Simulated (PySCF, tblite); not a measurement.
# C₄H₇NSeSi: geometry, infrared bands and NMR shifts

Aim: predict the infrared bands and NMR shifts of C₄H₇NSeSi (`N#C[C@@H]1C[C@@H]1[Se][SiH3]`).

The runs use tblite 0.8.0 and PySCF 2.14.0, with density-fitted response routines of our own; the level of theory stands in each step. All values are computed, except where a source is named. Atoms count from 0, in the outputs and in this text.

**1. The molecule as given**

14 atoms, charge 0, multiplicity 1; geometry from: force field or distance geometry start.

Bonds of the start (Å): N0–C1 1.16, C1–C2 1.44, C2–C3 1.48, C3–C4 1.51, C4–Se5 1.90, Se5–Si6 2.24, C4–C2 1.47, C2–H7 1.13, C3–H8 1.11, C3–H9 1.12, C4–H10 1.13, Si6–H11 1.48, Si6–H12 1.49, Si6–H13 1.48.

**2. Geometry optimisation with GFN2-xTB**

What the job is given:

```
{"job": {"kind": "relax", "xc": "GFN2-xTB", "basis": "xTB"}, "charge": 0, "multiplicity": 1}
N     -0.282800     2.459100     0.987100
C     -0.824500     1.524900     0.576300
C     -1.492900     0.340100     0.100000
C     -1.766800    -0.810600     0.990300
C     -0.764600    -0.918300    -0.136400
Se     0.984900    -1.310500     0.478400
Si     2.580300     0.221400     0.098900
H     -2.367600     0.541400    -0.590900
H     -2.692000    -1.406600     0.841000
H     -1.353600    -0.743600     2.028400
H     -1.115700    -1.531100    -1.014800
H      2.336200     1.523800     0.752700
H      3.824800    -0.281200     0.753200
H      2.933700     0.390600    -1.326300
```

Started as:

```
$ OMP_NUM_THREADS=1 python probes_run.py task.json out
```

The driver reads the jobs from task.json and runs them one after another.

What it wrote:

```text
step      E/eV     max force
  0    -541.46049    2.482
  1    -541.61382    3.239
  2    -541.59735    4.183
  3    -541.72807    0.705
  4    -541.75101    0.434
  5    -541.78637    0.837
  6    -541.80491    0.545
  7    -541.81480    0.206
  8    -541.81990    0.232
  9    -541.82441    0.278
 10    -541.82885    0.203
 11    -541.83307    0.143
 12    -541.83624    0.189
 13    -541.83880    0.201
 14    -541.84209    0.227
 15    -541.84761    0.306
 16    -541.85492    0.293
 17    -541.86098    0.165
 18    -541.86443    0.134
 19    -541.86663    0.115
 20    -541.86905    0.153
 21    -541.87255    0.198
 22    -541.87656    0.176
 23    -541.88071    0.164
 24    -541.88493    0.169
 25    -541.88973    0.206
 26    -541.89516    0.230
 27    -541.90049    0.194
 28    -541.90517    0.200
 29    -541.90880    0.181
 30    -541.91160    0.157
 31    -541.91473    0.135
 32    -541.91879    0.210
 33    -541.92296    0.224
 34    -541.92612    0.136
 35    -541.92815    0.102
 36    -541.92994    0.127
 37    -541.93243    0.184
 38    -541.93546    0.160
 39    -541.93819    0.189
 40    -541.94121    0.206
 41    -541.94468    0.244
 42    -541.95127    0.250
 43    -541.95644    0.250
 44    -541.96227    0.226
 45    -541.96690    0.273
 46    -541.97208    0.257
 47    -541.97624    0.305
 48    -541.98088    0.225
 49    -541.98383    0.155
 50    -541.98478    0.081
 51    -541.98564    0.079
 52    -541.98643    0.075
 53    -541.98710    0.069
 54    -541.98772    0.067
 55    -541.98826    0.069
 56    -541.98860    0.066
 57    -541.98880    0.041
 58    -541.98896    0.034
 59    -541.98917    0.044
 60    -541.98938    0.074
 61    -541.98956    0.070
 62    -541.98968    0.044
 63    -541.98977    0.023
 64    -541.98988    0.037
 65    -541.99001    0.055
 66    -541.99013    0.049
 67    -541.99023    0.025
 68    -541.99029    0.018
 69    -541.99035    0.018
 70    -541.99040    0.018
 71    -541.99045    0.018
 72    -541.99048    0.018
 73    -541.99051    0.026
 74    -541.99055    0.029
 75    -541.99061    0.022
 76    -541.99067    0.021
 77    -541.99072    0.018
 78    -541.99077    0.028
 79    -541.99081    0.025
 80    -541.99083    0.013
 81    -541.99085    0.010
 82    -541.99087    0.016
 83    -541.99090    0.021
 84    -541.99093    0.019
 85    -541.99095    0.014
 86    -541.99097    0.012
 87    -541.99098    0.012
 88    -541.99100    0.010
 89    -541.99101    0.010
 90    -541.99103    0.011
 91    -541.99105    0.010
 92    -541.99107    0.013
 93    -541.99109    0.014
 94    -541.99112    0.018
 95    -541.99115    0.019
 96    -541.99120    0.022
 97    -541.99128    0.034
 98    -541.99140    0.039
 99    -541.99152    0.032
100    -541.99165    0.034
101    -541.99175    0.025
102    -541.99185    0.030
103    -541.99196    0.037
104    -541.99211    0.038
105    -541.99231    0.039
106    -541.99241    0.175
107    -541.99267    0.037
108    -541.99280    0.055
109    -541.99289    0.053
110    -541.99303    0.042
111    -541.99319    0.035
112    -541.99359    0.074
113    -541.99405    0.115
114    -541.99420    0.110
115    -541.99501    0.076
116    -541.99552    0.060
117    -541.99568    0.040
118    -541.99586    0.034
119    -541.99608    0.038
120    -541.99626    0.068
121    -541.99657    0.070
122    -541.99686    0.047
123    -541.99701    0.015
124    -541.99705    0.017
125    -541.99706    0.013
126    -541.99707    0.010
127    -541.99710    0.021
128    -541.99711    0.029
129    -541.99714    0.025
130    -541.99716    0.014
131    -541.99717    0.007
```

Hardware: 1 thread of Arm Neoverse N1, shared host.

The steps of the relaxation: (not every step is listed) (the energy doesn't fall at every step)

| step | energy from step 0 (eV) | largest force (eV/Å) |
| --- | --- | --- |
| 0 | 0.0000 | 2.4821 |
| 1 | -0.1533 | 3.2388 |
| 2 | -0.1369 | 4.1830 |
| 3 | -0.2676 | 0.7052 |
| 4 | -0.2905 | 0.4338 |
| 5 | -0.3259 | 0.8370 |
| 6 | -0.3444 | 0.5451 |
| 7 | -0.3543 | 0.2060 |
| 8 | -0.3594 | 0.2324 |
| 19 | -0.4061 | 0.1153 |
| 30 | -0.4511 | 0.1566 |
| 41 | -0.4842 | 0.2444 |
| 52 | -0.5259 | 0.0753 |
| 63 | -0.5293 | 0.0231 |
| 74 | -0.5301 | 0.0292 |
| 85 | -0.5305 | 0.0140 |
| 96 | -0.5307 | 0.0220 |
| 107 | -0.5322 | 0.0372 |
| 118 | -0.5354 | 0.0338 |
| 126 | -0.5366 | 0.0100 |
| 127 | -0.5366 | 0.0214 |
| 128 | -0.5366 | 0.0286 |
| 129 | -0.5366 | 0.0255 |
| 130 | -0.5367 | 0.0144 |
| 131 | -0.5367 | 0.0073 |

Close pairs (by a distance rule), those that changed most:

| bond | before (Å) | after (Å) | change (Å) |
| --- | --- | --- | --- |
| C4–Se5 | 1.895 | 1.949 | +0.053 |
| C2–H7 | 1.133 | 1.085 | -0.047 |
| C4–H10 | 1.127 | 1.085 | -0.042 |
| C2–C4 | 1.473 | 1.513 | +0.040 |
| Se5–Si6 | 2.244 | 2.284 | +0.040 |
| Si6–H12 | 1.493 | 1.454 | -0.039 |
| C3–H9 | 1.119 | 1.081 | -0.038 |
| C3–H8 | 1.111 | 1.080 | -0.030 |

The end geometry stands in the next job.

**3. Harmonic vibrations with GFN2-xTB**

What the job is given:

```
{"job": {"kind": "ir", "xc": "GFN2-xTB", "basis": "xTB"}, "charge": 0, "multiplicity": 1}
N     -0.464261     2.316285     1.718519
C     -0.839993     1.476798     1.036981
C     -1.298730     0.439115     0.183460
C     -1.855804    -0.816454     0.806823
C     -0.539349    -0.867503     0.111964
Se     1.084273    -1.145815     1.153142
Si     2.484026     0.153612    -0.099127
H     -1.751141     0.805313    -0.732746
H     -2.715314    -1.277717     0.342390
H     -1.854491    -0.865547     1.887064
H     -0.486794    -1.346502    -0.859918
H      2.071652     1.546861     0.015348
H      3.798883    -0.118943     0.459374
H      2.366364    -0.299975    -1.485391
```

What it wrote:

```text
mode    cm-1     km/mol
  1      48.4      4.83
  2      72.1      0.24
  3      84.4      4.07
  4      96.9      1.53
  5     185.7      3.68
  6     263.6      3.09
  7     290.8      2.02
  8     367.6     28.56
  9     492.6     16.09
 10     511.1     30.57
 11     522.6      8.71
 12     530.9     11.12
 13     590.0      1.50
 14     735.4    148.11
 15     747.4    624.06
 16     780.2    183.46
 17     812.0      1.28
 18     854.2      4.88
 19     931.9      2.22
 20     988.7      3.62
 21    1022.5     20.58
 22    1055.9      0.16
 23    1068.7      0.65
 24    1097.4      2.09
 25    1175.9     24.02
 26    1238.9     20.05
 27    1361.0     11.68
 28    1445.0      7.54
 29    2260.6    220.31
 30    2314.6    155.19
 31    2342.7    228.30
 32    2395.4    192.15
 33    3002.9     13.51
 34    3021.4     11.54
 35    3076.1      6.93
 36    3091.9     16.69
```

Hardware: 1 thread of Arm Neoverse N1, shared host.

The strongest bands and the atoms that carry them (share of the mass-weighted mode):

| cm⁻¹ | km/mol | atoms |
| --- | --- | --- |
| 511 | 30.6 | H11 51 %, H13 39 % |
| 735 | 148.1 | H12 59 %, H11 21 %, H13 16 % |
| 747 | 624.1 | H12 37 %, H13 32 %, H11 25 % |
| 780 | 183.5 | H13 48 %, H11 46 % |
| 2261 | 220.3 | H13 96 % |
| 2315 | 155.2 | H11 94 % |
| 2343 | 228.3 | H12 94 % |
| 2395 | 192.2 | C1 60 %, N0 39 % |

**4. Nuclear shieldings: PBE0/pcSseg-1**

Same as in step 3 but for these lines:

```diff
@@ -1,2 +1,2 @@
-{"job": {"kind": "ir", "xc": "GFN2-xTB", "basis": "xTB"}, "charge": 0, "multiplicity": 1}
+{"job": {"kind": "nmr", "xc": "PBE0", "basis": "pcSseg-1"}, "charge": 0, "multiplicity": 1}
 N     -0.464261     2.316285     1.718519
```

Method: GIAO PBE0/pcSseg-1 NMR shielding, non-relativistic, gas phase.

What it wrote:

```text
coarse grid: 56888 points
cycle   1  E = -2901.3940048725  dE = -8.335e-02  |g| = 7.635e-01  |ddm| = 3.686e+00
cycle   2  E = -2901.2691400240  dE =  1.249e-01  |g| = 9.396e-01  |ddm| = 1.197e+00
cycle   3  E = -2901.4079100898  dE = -1.388e-01  |g| = 4.427e-01  |ddm| = 1.031e+00
cycle   4  E = -2901.4484376980  dE = -4.053e-02  |g| = 5.381e-02  |ddm| = 3.088e-01
cycle   5  E = -2901.4488213282  dE = -3.836e-04  |g| = 1.747e-02  |ddm| = 6.328e-02
cycle   6  E = -2901.4489010884  dE = -7.976e-05  |g| = 4.171e-03  |ddm| = 2.242e-02
cycle   7  E = -2901.4489047679  dE = -3.680e-06  |g| = 1.520e-03  |ddm| = 5.107e-03
final grid: 118432 points
cycle   8  E = -2901.4488859923  dE =  6.261e-07  |g| = 2.249e-03  |ddm| = 3.795e-03
cycle   9  E = -2901.4488840941  dE =  1.898e-06  |g| = 3.615e-03  |ddm| = 5.209e-03
cycle  10  E = -2901.4488872105  dE = -3.116e-06  |g| = 4.675e-04  |ddm| = 3.081e-03
cycle  11  E = -2901.4488872576  dE = -4.713e-08  |g| = 7.585e-05  |ddm| = 3.840e-04
cycle  12  E = -2901.4488872591  dE = -1.515e-09  |g| = 1.294e-05  |ddm| = 9.595e-05
cycle  13  E = -2901.4488872591  dE = -2.183e-11  |g| = 2.187e-06  |ddm| = 9.950e-06
converged SCF energy = -2901.4488872591

GIAO shielding tensors (ppm)
atom      isotropic    diamagn.    paramagn.     s11        s22        s33       span
  0 N      -31.825     340.151    -371.976   -216.728   -192.069    313.321    530.049
  1 C       62.727     259.740    -197.013    -54.195    -48.263    290.637    344.832
  2 C      179.734     251.918     -72.184    142.215    173.465    223.522     81.307
  3 C      168.212     254.869     -86.657    139.847    166.308    198.481     58.635
  4 C      163.626     246.848     -83.222    129.528    155.211    206.140     76.611
  5 Se    1908.606    3000.126   -1091.520   1432.068   1698.557   2595.192   1163.123
  6 Si     410.719     880.016    -469.297    368.263    408.651    455.242     86.979
  7 H       30.171      30.013       0.157     22.957     26.580     40.975     18.018
  8 H       30.336      30.297       0.039     24.662     25.253     41.094     16.433
  9 H       30.674      31.063      -0.389     24.792     29.313     37.918     13.126
 10 H       29.464      31.250      -1.786     20.869     27.385     40.139     19.270
 11 H       26.544      30.167      -3.623     21.061     26.451     32.121     11.060
 12 H       27.124      28.712      -1.588     23.013     24.357     34.003     10.990
 13 H       27.017      29.493      -2.476     22.858     24.769     33.423     10.565
```

It took 57 s on 1 thread of Arm Neoverse N1, shared host; peak memory 0.97 GiB.

Shifts follow as δ = σ(reference) − σ, with reference shieldings (ppm) from runs at the same level and on the same kind of geometry: 1H TMS 31.72, 13C TMS 186.9, 29Si TMS 349.2, 15N NH3 267.7, 77Se Me2Se 1758. The references are single molecules in the gas phase, so shifts against H2O, NH3, PH3, H3PO4 or CFCl3 are not on the usual liquid scales and can be off by tens of ppm. Atoms listed in one row are averaged.

| atoms | environment | σ (ppm) | δ (ppm) |
| --- | --- | --- | --- |
| C1 | nitrile carbon | 62.7 | 124.2 |
| C4 | three-membered-ring carbon | 163.6 | 23.3 |
| C3 | three-membered-ring carbon | 168.2 | 18.7 |
| C2 | three-membered-ring carbon | 179.7 | 7.2 |
| H11, H12, H13 | hydrogen on a silicon bonded to Se | 26.90 | 4.82 |
| H10 | hydrogen on a three-membered-ring carbon | 29.46 | 2.25 |
| H7 | hydrogen on a three-membered-ring carbon | 30.17 | 1.55 |
| H8 | hydrogen on a three-membered-ring carbon | 30.34 | 1.38 |
| H9 | hydrogen on a three-membered-ring carbon | 30.67 | 1.04 |
| N0 | nitrile nitrogen | -31.8 | 299.6 |
| Se5 | selenium bonded to C, Si | 1909 | -150 |
| Si6 | silicon bonded to Se, 3 H | 410.7 | -61.6 |

Charges from the same density, by scheme (e):

| atoms | Mulliken | IAO | Hirshfeld | ESP fit |
| --- | --- | --- | --- | --- |
| N0 | -0.25 | -0.25 | -0.22 | -0.45 |
| C1 | 0.14 | 0.14 | 0.08 | 0.35 |
| C2 | -0.23 | -0.18 | -0.03 | -0.16 |
| C3 | -0.09 | -0.26 | -0.07 | -0.31 |
| C4 | -0.31 | -0.24 | -0.05 | -0.11 |
| Se5 | -0.25 | -0.07 | -0.03 | -0.17 |
| Si6 | 0.51 | 0.49 | 0.28 | 0.23 |

Mayer bond orders: N0–C1 3.03, C1–C2 1.02, C2–C3 0.92, C3–C4 0.93, C4–Se5 1.03, Se5–Si6 0.92, C4–C2 0.86.

Ring of atoms C2, C3, C4: NICS(0) -44.0, NICS(1) -8.8, NICS(1)zz -21.5 ppm (means of both faces).

The two faces differ (NICS(1)zz -24.8 and -18.2 ppm).

In rings of three or four atoms NICS is ruled by the nearby σ bonds, so it says little on aromaticity.

**5. Summary of results**

```
                                                              quantity                             value
                             strongest single infrared mode (GFN2-xTB)              747 cm⁻¹, 624 km/mol
                                          zero-point energy (GFN2-xTB)                     58.4 kcal/mol
                                13C shifts against TMS (PBE0/pcSseg-1)        124.2, 23.3, 18.7, 7.2 ppm
1H shifts against TMS (PBE0/pcSseg-1, means over atoms taken as alike)  4.82, 2.25, 1.55, 1.38, 1.04 ppm
                                15N shifts against NH3 (PBE0/pcSseg-1)                         299.6 ppm
                             77Se shifts against Me2Se (PBE0/pcSseg-1)                          -150 ppm
                               29Si shifts against TMS (PBE0/pcSseg-1)                         -61.6 ppm
```

In words: Over 131 steps the energy fell by 0.537 eV; of the close pairs, C4–Se5 changed most, 1.895 to 1.949 Å. All 36 modes are real, so the xTB geometry is a minimum. The strongest single mode, at 747 cm⁻¹, is spread over several atoms, H12, H13, H11 among them. GFN2-xTB is a fitted tight-binding method: band positions and strengths are rough. Its intensities can rank the bands wrongly. C1 (nitrile carbon) lies farthest downfield among carbon, at 124.2 ppm; typical of a nitrile. At PBE0/pcSseg-1: Shielding is most anisotropic at Se5 (span 1163 ppm, paramagnetic term -1092 ppm). Spin-orbit coupling is left out, which matters for shieldings and couplings at and beside the heavy atoms.
